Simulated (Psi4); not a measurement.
# CsNa (NaCs) at MP4/def2-TZVPPD (density fitting, core potential)

What is the energy change on altering one bond length of CsNa (NaCs) at MP4/def2-TZVPPD (density fitting, core potential)? 

The results are computed with Psi4 1.11.

## (1) The structure to begin with

CsNa: 2 atoms, total charge 0, spin state singlet. As SMILES, `[Na][Cs]`. The shape comes from GFN2-xTB, which is rough for such elements, and wasn't checked as a minimum.

Bond lengths: Na1–Cs2 3.386 Å.

## (2) The energy at MP4/def2-TZVPPD (density fitting, core potential)

The input, input.json:

```json
{
 "schema_name": "qcschema_input",
 "schema_version": 1,
 "molecule": {
  "schema_name": "qcschema_molecule",
  "schema_version": 2,
  "symbols": ["Na", "Cs"],
  "geometry": [0.0, 0.0, 0.0, 0.0, 0.0, 6.39921737],
  "molecular_charge": 0,
  "molecular_multiplicity": 1,
  "fix_symmetry": "c1"
 },
 "driver": "energy",
 "model": {
  "method": "mp4",
  "basis": "def2-TZVPPD"
 },
 "keywords": {
  "scf_type": "df",
  "num_frozen_docc": 1
 }
}
```

Run with:

```bash
$ psi4 --qcschema input.json -n 1 --memory 1600MB
```

stdout:

```text
Psi4 1.11 release

   => Loading Basis Set <=

    Name: DEF2-TZVPPD
    Role: ORBITAL
    Keyword: BASIS

    !!!  WARNING: ECP capability is in beta. Please check occupations closely.  !!!

         ---------------------------------------------------------
                                   SCF
                              RHF Reference
                        1 Threads,   1525 MiB Core
         ---------------------------------------------------------

  ==> Geometry <==

    Molecular point group: c1
    Full point group: C_inf_v

    Geometry (in Bohr), charge = 0, multiplicity = 1:

       Center              X                  Y                   Z               Mass
    ------------   -----------------  -----------------  -----------------  -----------------
         NA           0.000000000000     0.000000000000    -5.455528848000    22.989769282000
         CS           0.000000000000     0.000000000000     0.943688522000   132.905451961000

  Running in c1 symmetry.

  Rotational constants: A = ************  B =      0.07501  C =      0.07501 [cm^-1]
  Rotational constants: A = ************  B =   2248.62276  C =   2248.62276 [MHz]
  Nuclear repulsion =   15.470641841941372

  Charge       = 0
  Multiplicity = 1
  Electrons    = 20
  Nalpha       = 10
  Nbeta        = 10

  ==> Algorithm <==

[... 79 lines left out ...]
   @DF-RHF iter   1:  -181.65235689846367   -4.88946e-01   1.98630e-03 DIIS/ADIIS
[... 3 lines left out ...]
   @DF-RHF iter   5:  -181.69620532795341   -3.71751e-05   1.64163e-05 DIIS
[... 3 lines left out ...]
   @DF-RHF iter   9:  -181.69621213273504   -6.80956e-10   5.47207e-08 DIIS
[... 25 lines left out ...]
    Final Occupation by Irrep:
[... 11 lines left out ...]
    Two-Electron Energy =                  94.8056718961492209
[... 17 lines left out ...]
 Dipole Z            :         53.6537019          -51.5176206            2.1360813
[... 78 lines left out ...]
        e_convergence:                  1.000e-06
[... 34 lines left out ...]
      * MP2 total energy:                   -182.023541373539
[... 4 lines left out ...]
      * MP2.5 total energy:                 -182.033233038352
[... 1 line left out ...]
        OS MP3 correlation energy:            -0.261435524297
        SS MP3 correlation energy:            -0.085277046020
        MP3 correlation energy:               -0.346712570318
      * MP3 total energy:                   -182.042924703164

        OS MP4(SDQ) correlation energy:       -0.265105226651
        SS MP4(SDQ) correlation energy:       -0.081187289540
        MP4(SDQ) correlation energy:          -0.349416350168
      * MP4(SDQ) total energy:              -182.045628483014

	total time  =          0 seconds =       0.00 minutes

        ==> Resort (ov|vv) integrals for low-memory (T) computation <==

        *******************************************************
        *                                                     *
        *                       MP4(T)                        *
        *                                                     *
        *******************************************************

        Using low-memory algorithm.

        num_threads:                      1
        available memory:        1525.88 mb
        memory requirements:        5.45 mb

        Number of abc combinations: 45760

        Computing (T) correction...

        % complete  total time
              10.0         0 s
              20.0         0 s
              30.0         1 s
              40.0         1 s
              50.0         1 s
              60.0         1 s
              70.0         1 s
              80.0         1 s
              90.0         2 s

        MP4(T) correlation energy:              -0.007970941491

        MP4(SDTQ) correlation energy:           -0.357387291659
      * MP4(SDTQ) total energy:               -182.053599424505

	total time  =          2 seconds =       0.03 minutes

    Psi4 run time: 0:00:03.99
```

The result, in JSON:

```text
{
 "driver": "energy",
 "model": {
  "method": "mp4",
  "basis": "def2-TZVPPD"
 },
 "success": true,
 "return_result": -182.0535994245052,
 "properties": {
  "calcinfo_nbasis": 74,
  "calcinfo_nmo": 74,
  "calcinfo_nalpha": 10,
  "calcinfo_nbeta": 10,
  "calcinfo_natom": 2,
  "nuclear_repulsion_energy": 15.470641841941372,
  "return_energy": -182.0535994245052,
  "scf_one_electron_energy": -291.9725258709368,
  "scf_two_electron_energy": 94.80567189614922,
  "scf_dipole_moment": [-1.0615386552311527e-10, -2.323873287863325e-11, 2.1360813007497796],
  "scf_total_energy": -181.69621213284623,
  "scf_iterations": 11,
  "mp2_same_spin_correlation_energy": -0.0865713758826945,
  "mp2_opposite_spin_correlation_energy": -0.24075786481041148,
  "mp2_singles_energy": 0.0,
  "mp2_doubles_energy": -0.327329240693106,
  "mp2_correlation_energy": -0.327329240693106,
  "mp2_total_energy": -182.02354137353933
 }
}
```

Wall time 4.8 s (1 thread of Intel Xeon 6975P-C (Granite Rapids), shared host); peak memory 0.42 GiB.

## (3) The distorted shape

The input, csna.py:

```python
import psi4

psi4.set_memory('1600 MB')
psi4.set_num_threads(1)
psi4.core.set_output_file('output.dat', False)

mol = psi4.geometry("""
0 1
Na     0.00000000     0.00000000    -6.39914178
Cs     0.00000000     0.00000000     6.39921737
units bohr
symmetry c1
""")

options = {'basis': 'def2-TZVPPD', 'scf_type': 'df', 'num_frozen_docc': 1}
psi4.set_options(options)

energy_value = psi4.energy('mp4')
print(f'mp4 energy: {energy_value:.10f} Eh')
for k, v in sorted(psi4.core.scalar_variables().items()):
    print(f'{k:45s} {v:18.10f}')
```

Run with:

```bash
$ python csna.py
```

output.dat, shortened:

```text
[...]
    !!!  WARNING: ECP capability is in beta. Please check occupations closely.  !!!
[...]
  Running in c1 symmetry.
[...]
  Nuclear repulsion =    7.735366607523278
[...]
  Multiplicity = 1
[...]
  Nalpha       = 10
  Nbeta        = 10
[...]
   @DF-RHF iter   1:  -181.56995129711311   -4.71210e-01   1.95250e-03 DIIS/ADIIS
[...]
   @DF-RHF iter   9:  -181.67828229955578   -7.70947e-09   9.57239e-08 DIIS
[...]
      * MP2 total energy:                   -181.996770478909
[...]
      * MP3 total energy:                   -182.018416932830
[...]
```

It took 5.1 s on 1 thread of Intel Xeon 6975P-C (Granite Rapids), shared host; peak memory 0.42 GiB.

## (4) Summary of results

Level: MP4/def2-TZVPPD (density fitting, core potential), 1 core orbital frozen.

| quantity | value |
| --- | --- |
| first shape: total energy | -182.05360 Eh |
| first shape: HOMO energy (Hartree–Fock orbitals) | -3.82 eV |
| first shape: LUMO energy (Hartree–Fock orbitals) | 0.01 eV |
| first shape: HOMO–LUMO gap (Hartree–Fock orbitals) | 3.83 eV |
| first shape: correlation energy (1 core orbital frozen) | -357.4 mEh |
| distorted shape: total energy | -182.03156 Eh |
| distorted shape: HOMO energy (Hartree–Fock orbitals) | -3.02 eV |
| distorted shape: LUMO energy (Hartree–Fock orbitals) | -0.63 eV |
| distorted shape: HOMO–LUMO gap (Hartree–Fock orbitals) | 2.39 eV |
| distorted shape: correlation energy (1 core orbital frozen) | -353.3 mEh |
| energy change with the Na1–Cs2 bond stretched from 3.386 to 6.773 Å | 0.600 eV |

What this shows: One bond (distorted shape) is far stretched, which a spin-restricted single reference describes badly; perturbation theory on it can break down and give far too much correlation. With the Na1–Cs2 bond stretched from 3.386 to 6.773 Å the energy rises by 0.60 eV (57.9 kJ/mol). The first shape isn't relaxed at this level, so the change isn't measured from a minimum. A restricted reference can't describe the breaking bond well at this length.
